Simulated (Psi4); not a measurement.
# GeHF (SMILES [F][GeH]) at HF/3-21G

Aim: the energy change on altering one bond length of GeHF at HF/3-21G, from 2 runs. 

The results are computed with Psi4 1.11.

**1. Starting point**

GeHF has 3 atoms, charge 0, and is taken as a singlet. As SMILES, `[F][GeH]`. Geometry: relaxed at PBE0-D4/def2-TZVP.

Bond lengths: F1–Ge2 1.757 Å, Ge2–H3 1.609 Å. Angles: F1–Ge2–H3 94.2°.

**2. Energy and forces at HF/3-21G**

Input file fgeh.json:

```json
{
 "schema_name": "qcschema_input",
 "schema_version": 1,
 "molecule": {
  "schema_name": "qcschema_molecule",
  "schema_version": 2,
  "symbols": ["F", "Ge", "H"],
  "geometry": [1.27008493, 1.91353667, 0.88760436, -1.24325082, 0.36887454, -0.63419209, -0.0476211, -2.40505444, -0.27854563],
  "molecular_charge": 0,
  "molecular_multiplicity": 1,
  "fix_symmetry": "c1"
 },
 "driver": "gradient",
 "model": {
  "method": "scf",
  "basis": "3-21G"
 },
 "keywords": {
  "reference": "rhf",
  "puream": true,
  "e_convergence": 1e-09,
  "d_convergence": 1e-08,
  "scf_type": "pk"
 }
}
```

Launch:

```
$ psi4 --qcschema fgeh.json -n 1 --memory 1600MB
```

stdout:

```text
[...]
  Running in c1 symmetry.
[...]
  Nuclear repulsion =   99.212640339823849
[...]
  Multiplicity = 1
[...]
  Nalpha       = 21
  Nbeta        = 21
[...]
    Number of basis functions: 33
[...]
   @RHF iter   1: -2164.57092365410244   -4.54651e+00   2.00815e-02 ADIIS/DIIS
[...]
   @RHF iter  10: -2164.82421445563114   -3.63798e-12   8.05542e-09 DIIS
[...]
    Orbital Energies [Eh]
    ---------------------
    Doubly Occupied:
       1A   -402.715642     2A    -51.940285     3A    -45.951730
       4A    -45.950625     5A    -45.950122     6A    -26.084962
       7A     -7.168555     8A     -5.124423     9A     -5.118954
      10A     -5.115261    11A     -1.588405    12A     -1.572388
      13A     -1.568754    14A     -1.567674    15A     -1.560966
      16A     -1.478549    17A     -0.691627    18A     -0.589353
      19A     -0.569860    20A     -0.522781    21A     -0.348305
[...]
  @RHF Final Energy: -2164.82421445563114
   => Energetics <=
    Nuclear Repulsion Energy =             99.2126403398238494
    One-Electron Energy =               -3221.7152691245291862
    Two-Electron Energy =                 957.6784143290743714
    Total Energy =                      -2164.8242144556311359
[...]
 Multipole Moments:
 ------------------------------------------------------------------------------------
     Multipole            Electronic (a.u.)      Nuclear  (a.u.)        Total (a.u.)
 ------------------------------------------------------------------------------------
 L = 1.  Multiply by 2.5417464519 to convert [e a0] to [Debye]
 Dipole X            :         -2.8692385            2.1520645           -0.7171740
 Dipole Y            :          0.3864249           -0.7472827           -0.3608578
 Dipole Z            :          0.0000000           -0.0000000            0.0000000
 Magnitude           :                                                    0.8028430
[...]
  -Total Gradient:
     Atom            X                  Y                   Z
    ------   -----------------  -----------------  -----------------
       1        0.031226109402     0.013415465689    -0.000000000000
       2       -0.034556040147    -0.013245462432     0.000000000000
       3        0.003329930769    -0.000170003266    -0.000000000000
[...]
```

The result, in JSON:

```text
{
 "driver": "gradient",
 "model": {
  "method": "scf",
  "basis": "3-21G"
 },
 "success": true,
 "return_result": [0.031226109401700675, 0.013415465689141315, -7.12388878681839e-16, -0.03455604014676111, -0.013245462432430223, 8.519168756261292e-16, 0.003329930768979243, -0.00017000326617958028, -1.3952799694512962e-16],
 "properties": {
  "calcinfo_nbasis": 33,
  "calcinfo_nmo": 33,
  "calcinfo_nalpha": 21,
  "calcinfo_nbeta": 21,
  "calcinfo_natom": 3,
  "nuclear_repulsion_energy": 99.21264033982385,
  "return_energy": -2164.824214455631,
  "return_gradient": [0.031226109401700675, 0.013415465689141315, -7.12388878681839e-16, -0.03455604014676111, -0.013245462432430223, 8.519168756261292e-16, 0.003329930768979243, -0.00017000326617958028, -1.3952799694512962e-16],
  "scf_one_electron_energy": -3221.715269124529,
  "scf_two_electron_energy": 957.6784143290744,
  "scf_dipole_moment": [-0.7171740024079263, -0.3608578077059834, 2.1332575141487847e-15],
  "scf_total_energy": -2164.824214455631,
  "scf_total_gradient": [0.031226109401700675, 0.013415465689141315, -7.12388878681839e-16, -0.03455604014676111, -0.013245462432430223, 8.519168756261292e-16, 0.003329930768979243, -0.00017000326617958028, -1.3952799694512962e-16],
  "scf_iterations": 10
 }
}
```

Wall time 1.7 s (1 thread of Intel Xeon 6975P-C (Granite Rapids), shared host); peak memory 0.2 GiB.

**3. The distorted shape at the same level**

Input file input.dat:

```
memory 1.6 GB

molecule {
  0 1
  F      2.268129     1.993498     1.436077
  Ge    -0.657900     0.195200    -0.335600
  H     -0.025200    -1.272700    -0.147400
  symmetry c1
  no_reorient
  no_com
}

set {
  basis         3-21G
  puream        true
  e_convergence 1e-09
  d_convergence 1e-08
  scf_type      pk
}

result, w = gradient('hf', return_wfn=True)
```

Launch:

```
$ psi4 -n 1 input.dat output.dat
```

output.dat:

```text
[...]
  Running in c1 symmetry.
[...]
  Nuclear repulsion =   51.067051776732654
[...]
  Multiplicity = 1
[...]
  Nalpha       = 21
  Nbeta        = 21
[...]
    Number of basis functions: 33
[...]
   @RHF iter   1: -2164.30214971928899   -4.84244e+00   2.34032e-02 ADIIS/DIIS
[...]
   @RHF iter  16: -2164.55908639080417   -2.72848e-12   2.71314e-09 DIIS
[...]
    Orbital Energies [Eh]
    ---------------------
    Doubly Occupied:
       1A   -402.798367     2A    -52.023351     3A    -46.033927
       4A    -46.033549     5A    -46.032627     6A    -25.872176
       7A     -7.254991     8A     -5.208675     9A     -5.205816
      10A     -5.200142    11A     -1.658991    12A     -1.658718
      13A     -1.651143    14A     -1.648043    15A     -1.646938
      16A     -1.245503    17A     -0.713699    18A     -0.448074
      19A     -0.366014    20A     -0.365952    21A     -0.260811
[...]
  @RHF Final Energy: -2164.55908639080417
   => Energetics <=
    Nuclear Repulsion Energy =             51.0670517767326544
    One-Electron Energy =               -3124.5972556542906204
    Two-Electron Energy =                 908.9711174867536556
    Total Energy =                      -2164.5590863908046231
[...]
 Multipole Moments:
 ------------------------------------------------------------------------------------
     Multipole            Electronic (a.u.)      Nuclear  (a.u.)        Total (a.u.)
 ------------------------------------------------------------------------------------
 L = 1.  Multiply by 2.5417464519 to convert [e a0] to [Debye]
 Dipole X            :         -1.7925908           -1.2563636           -3.0489544
 Dipole Y            :        -45.3692742           43.3034181           -2.0658561
 Dipole Z            :         -5.7176987            3.8514376           -1.8662611
 Magnitude           :                                                    4.1287789
[...]
  -Total Gradient:
     Atom            X                  Y                   Z
    ------   -----------------  -----------------  -----------------
       1        0.027281826234     0.017990772107     0.016647280930
       2       -0.027783541485    -0.011167418397    -0.016202488771
       3        0.000501715157    -0.006823353677    -0.000444792177
[...]
```

Run time: 1.5 s. Hardware: 1 thread of Intel Xeon 6975P-C (Granite Rapids), shared host; peak memory 0.2 GiB.

**4. Summary of results**

At HF/3-21G:

| quantity | value |
| --- | --- |
| first shape: total energy | -2164.82421 Eh |
| first shape: dipole moment | 2.04 D |
| first shape: HOMO energy | -9.48 eV |
| first shape: LUMO energy | 0.43 eV |
| first shape: HOMO–LUMO gap | 9.90 eV |
| first shape: largest force on an atom | 1.903 eV/Å |
| distorted shape: total energy | -2164.55909 Eh |
| distorted shape: dipole moment | 10.49 D |
| distorted shape: HOMO energy | -7.10 eV |
| distorted shape: LUMO energy | -1.90 eV |
| distorted shape: HOMO–LUMO gap | 5.19 eV |
| distorted shape: largest force on an atom | 1.886 eV/Å |
| energy change with the F1–Ge2 bond stretched from 1.757 to 3.865 Å | 7.215 eV |

What this shows: One bond (distorted shape) is far stretched, which a spin-restricted single reference describes badly; a broken-symmetry solution may lie lower. With the F1–Ge2 bond stretched from 1.757 to 3.865 Å the energy rises by 7.21 eV (166 kcal/mol). The first shape isn't relaxed at this level, so the change isn't measured from a minimum. A restricted reference can't describe the breaking bond well at this length. The largest force (first shape) is 1.90 eV/Å: the shape isn't a stationary point for this species at this level.
